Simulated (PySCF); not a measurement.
# C₆H₁₁P: a tour of settings, part 3 of 3

PySCF 2.14.0. Atoms count from 0.

## 5. Nuclear shieldings: PW91/pcSseg-0

What the job is given:

```
{"job": {"kind": "nmr", "xc": "PW91", "basis": "pcSseg-0", "pop": false, "scf": {"conv": 1e-06}}, "charge": 0, "multiplicity": 1}
C     -1.624488    -1.883805    -0.156983
C     -1.843202    -0.642584     0.246214
P     -0.575449     0.515474     0.848088
C     -1.111536     1.981365    -0.155299
C      0.837502    -0.008332    -0.204338
C      2.208538     0.485940     0.159630
C      1.855790    -0.947448     0.375823
H     -0.631216    -2.297725    -0.211568
H     -2.430717    -2.537230    -0.451761
H     -2.855301    -0.260044     0.321898
H     -2.063527     2.347244     0.225417
H     -1.216965     1.716694    -1.206591
H     -0.368897     2.769915    -0.050302
H      0.606256    -0.110862    -1.261127
H      2.306595     1.118528     1.029829
H      2.890598     0.735393    -0.639848
H      1.711366    -1.285038     1.391831
H      2.295894    -1.691169    -0.272570
```

Method: GIAO PW91/pcSseg-0 NMR shielding, non-relativistic, gas phase.

Output:

```text
final grid: 138272 points
cycle   1  E = -575.4561866728  dE =  5.097e-01  |g| = 5.067e-01  |ddm| = 4.341e+00
cycle   2  E = -575.3886398019  dE =  6.755e-02  |g| = 7.116e-01  |ddm| = 1.452e+00
cycle   3  E = -575.5259748665  dE = -1.373e-01  |g| = 5.564e-02  |ddm| = 8.836e-01
cycle   4  E = -575.5266303821  dE = -6.555e-04  |g| = 3.730e-02  |ddm| = 1.701e-01
cycle   5  E = -575.5269561652  dE = -3.258e-04  |g| = 1.644e-02  |ddm| = 5.751e-02
cycle   6  E = -575.5270295475  dE = -7.338e-05  |g| = 2.631e-03  |ddm| = 2.094e-02
cycle   7  E = -575.5270310693  dE = -1.522e-06  |g| = 1.180e-03  |ddm| = 5.038e-03
cycle   8  E = -575.5270314592  dE = -3.899e-07  |g| = 1.612e-04  |ddm| = 2.425e-03
converged SCF energy = -575.5270314592

GIAO shielding tensors (ppm)
atom      isotropic    diamagn.    paramagn.     s11        s22        s33       span
  0 C       62.701     256.996    -194.294    -45.788     62.433    171.459    217.247
  1 C       39.916     266.920    -227.004    -73.281     37.855    155.173    228.454
  2 P      354.639     962.055    -607.416    299.615    337.781    426.522    126.907
  3 C      172.738     255.869     -83.131    160.455    168.325    189.434     28.980
  4 C      173.044     249.465     -76.421    141.428    157.718    219.986     78.559
  5 C      184.558     256.318     -71.760    149.004    187.052    217.618     68.614
  6 C      181.061     253.862     -72.801    146.878    184.526    211.779     64.902
  7 H       27.133      32.904      -5.771     24.298     24.869     32.232      7.935
  8 H       27.090      28.861      -1.771     24.531     26.251     30.488      5.957
  9 H       26.887      31.711      -4.824     24.596     25.757     30.309      5.713
 10 H       31.982      32.090      -0.108     27.488     28.893     39.566     12.077
 11 H       31.793      31.551       0.242     27.931     29.844     37.605      9.674
 12 H       31.734      31.547       0.188     26.651     30.193     38.360     11.709
 13 H       32.495      32.532      -0.037     26.580     30.777     40.129     13.549
 14 H       32.501      32.034       0.467     26.746     30.253     40.503     13.757
 15 H       32.301      32.382      -0.081     26.974     28.010     41.918     14.945
 16 H       32.413      31.443       0.970     27.201     29.902     40.137     12.936
 17 H       32.111      31.975       0.136     27.157     27.766     41.410     14.253
```

It took 11 s on 1 thread of Arm Neoverse V1, shared host; peak memory 0.48 GiB.

Key values: δ C1 150.3, C0 127.5, C3 17.4, C4 17.1, H9 6.24, H8 6.03 ppm.

## 6. Ultraviolet spectrum: KT3/6-31++G** in acetone

The job, as its differences from that of step 5:

```diff
@@ -1,2 +1,2 @@
-{"job": {"kind": "nmr", "xc": "PW91", "basis": "pcSseg-0", "pop": false, "scf": {"conv": 1e-06}}, "charge": 0, "multiplicity": 1}
+{"job": {"kind": "uv", "xc": "KT3", "basis": "6-31++G**", "solvent": "acetone", "nstates": 6, "ntriplets": 2, "tda": false, "scf": {"guess": "huckel"}}, "charge": 0, "multiplicity": 1}
 C     -1.624488    -1.883805    -0.156983
```

Level: TDDFT KT3/6-31++G**, vertical, IEF-PCM acetone (non-equilibrium linear response), core orbitals frozen in the response.

Output:

```text
final grid: 138272 points
cycle   1  E = -579.7139249651  dE =  2.650e-01  |g| = 3.408e+00  |ddm| = 1.108e+01
cycle   2  E = -567.6403549113  dE =  1.207e+01  |g| = 5.505e+00  |ddm| = 1.126e+03
cycle   3  E = -582.6295598066  dE = -1.499e+01  |g| = 1.093e+00  |ddm| = 1.125e+03
cycle   4  E = -582.7430659388  dE = -1.135e-01  |g| = 9.728e-01  |ddm| = 9.030e+00
cycle   5  E = -583.0023970640  dE = -2.593e-01  |g| = 1.516e-01  |ddm| = 3.217e+00
cycle   6  E = -583.0068375389  dE = -4.440e-03  |g| = 7.734e-02  |ddm| = 9.059e-01
cycle   7  E = -583.0083560592  dE = -1.519e-03  |g| = 3.330e-02  |ddm| = 3.842e-01
cycle   8  E = -583.0086524129  dE = -2.964e-04  |g| = 7.603e-03  |ddm| = 6.295e-02
cycle   9  E = -583.0086676667  dE = -1.525e-05  |g| = 2.232e-03  |ddm| = 3.047e-02
cycle  10  E = -583.0086689615  dE = -1.295e-06  |g| = 7.627e-04  |ddm| = 1.753e-02
cycle  11  E = -583.0086691415  dE = -1.800e-07  |g| = 1.305e-04  |ddm| = 4.865e-03
cycle  12  E = -583.0086691452  dE = -3.720e-09  |g| = 6.511e-05  |ddm| = 6.252e-04
cycle  13  E = -583.0086691464  dE = -1.141e-09  |g| = 1.166e-05  |ddm| = 1.735e-04
cycle  14  E = -583.0086691464  dE = -3.638e-11  |g| = 2.824e-06  |ddm| = 4.572e-05
converged SCF energy = -583.0086691464

Static polarisability (au): isotropic 135.478, principal 111.124 139.097 156.213

Singlet excitations
state   eV       nm        f      main configurations
  1   4.8597    255.1   0.16483   H->L 0.86
  2   5.1812    239.3   0.04367   H->L+2 0.90
  3   5.1919    238.8   0.04644   H->L+1 0.93
  4   5.3221    233.0   0.00841   H->L+3 0.99
  5   5.5680    222.7   0.06912   H->L+4 0.94
  6   5.8569    211.7   0.01232   H-1->L 0.55, H-2->L 0.34

Triplet excitations (Tamm-Dancoff, eV): 3.9179 4.9147
```

It took 32 s on 1 thread of Arm Neoverse V1, shared host; peak memory 0.79 GiB.

This run: HOMO -5.49 eV, LUMO -1.05 eV; lowest singlet 4.86 eV.

## 7. Run by run: NMR shifts

Shifts (ppm) of some atoms, chosen among heavy atoms and hydrogens apart, means over like atoms, with basis size and wall time:

```
          run     C1    C3    C4   C5    H9   H14     P2  functions  time
PBE0/pcSseg-1  153.2  16.3  15.4  4.4  6.57  0.40  -31.9        181  25 s
PW91/pcSseg-0  150.3  17.4  17.1  7.4  6.24  0.67  280.2         89  11 s
```

## 8. Run by run: electronic excitations

Excitations and ground-state properties, with basis size and wall time:

```
                     run  lowest singlet (eV)  brightest (eV)      f  gap (eV)  α (Å³)  μ (D)  functions  time
          PBE0/def2-SVPD                 5.41            5.41  0.161      6.29   14.32   1.23        232  39 s
KT3/6-31++G** in acetone                 4.86            4.86  0.165      4.44   20.08   1.66        196  32 s
```

## 9. Outcome

This closing draws on all 3 parts.

| quantity | value |
| --- | --- |
| ¹³C shifts against TMS (PBE0/pcSseg-1, means over atoms taken as alike) | 153.2, 127.2, 16.3, 15.4, 4.4 ppm |
| ¹H shifts against TMS (PBE0/pcSseg-1, means over atoms taken as alike) | 6.57, 6.02, 5.98, 1.23, 0.74, 0.49, 0.40 ppm |
| ³¹P shifts against H3PO4 (PBE0/pcSseg-1) | -31.9 ppm |
| lowest singlet (PBE0/def2-SVPD) | 5.41 eV (229 nm), f = 0.161 |
| lowest triplet | 3.95 eV |
| largest coupling of the table (PBE0/6-31G*) | ¹J(C,H) C4–H13, 172.1 Hz |
| range of the shift of P2 | -31.9 to 280.2 ppm |
| range of the lowest singlet | 4.86 to 5.41 eV |

Single values in the summary come from the first run of each kind that ended normally (PBE0/pcSseg-1; PBE0/def2-SVPD; PBE0/6-31G*), which need not be the best level. C1 (alkene CH) lies farthest downfield among carbon, at 153.2 ppm; the olefinic region. The most deshielded hydrogen is H9 (hydrogen on an alkene CH), at 6.57 ppm: a vinylic proton, deshielded by the sp2 carbon and the C=C anisotropy. At PBE0/pcSseg-1: Shielding is most anisotropic at C1 (span 239 ppm, paramagnetic term -230 ppm). The lowest singlet, at 5.41 eV, is HOMO→LUMO 0.95 and is bright. The lowest triplet lies 1.46 eV below the lowest singlet (triplets in Tamm-Dancoff, singlets in full TDDFT). Of the pairs tabulated at PBE0/6-31G*, C4–H13 couples most strongly (172.1 Hz; Fermi contact 170.4 Hz). Couplings across rotatable bonds belong to this one conformer; where others are populated, the observed values are averages. Across the 2 runs the shift of P2 moves most, between -31.9 (PBE0/pcSseg-1) and 280.2 ppm (PW91/pcSseg-0). Most of that comes from the computed reference, not from the atom's own shielding. The lowest singlet runs from 4.86 eV (KT3/6-31++G** in acetone) to 5.41 eV (PBE0/def2-SVPD), while the orbital gap spans 4.44 to 6.29 eV. The lowest state need not be the same one in every run. Couplings from bases without tight functions are rough.
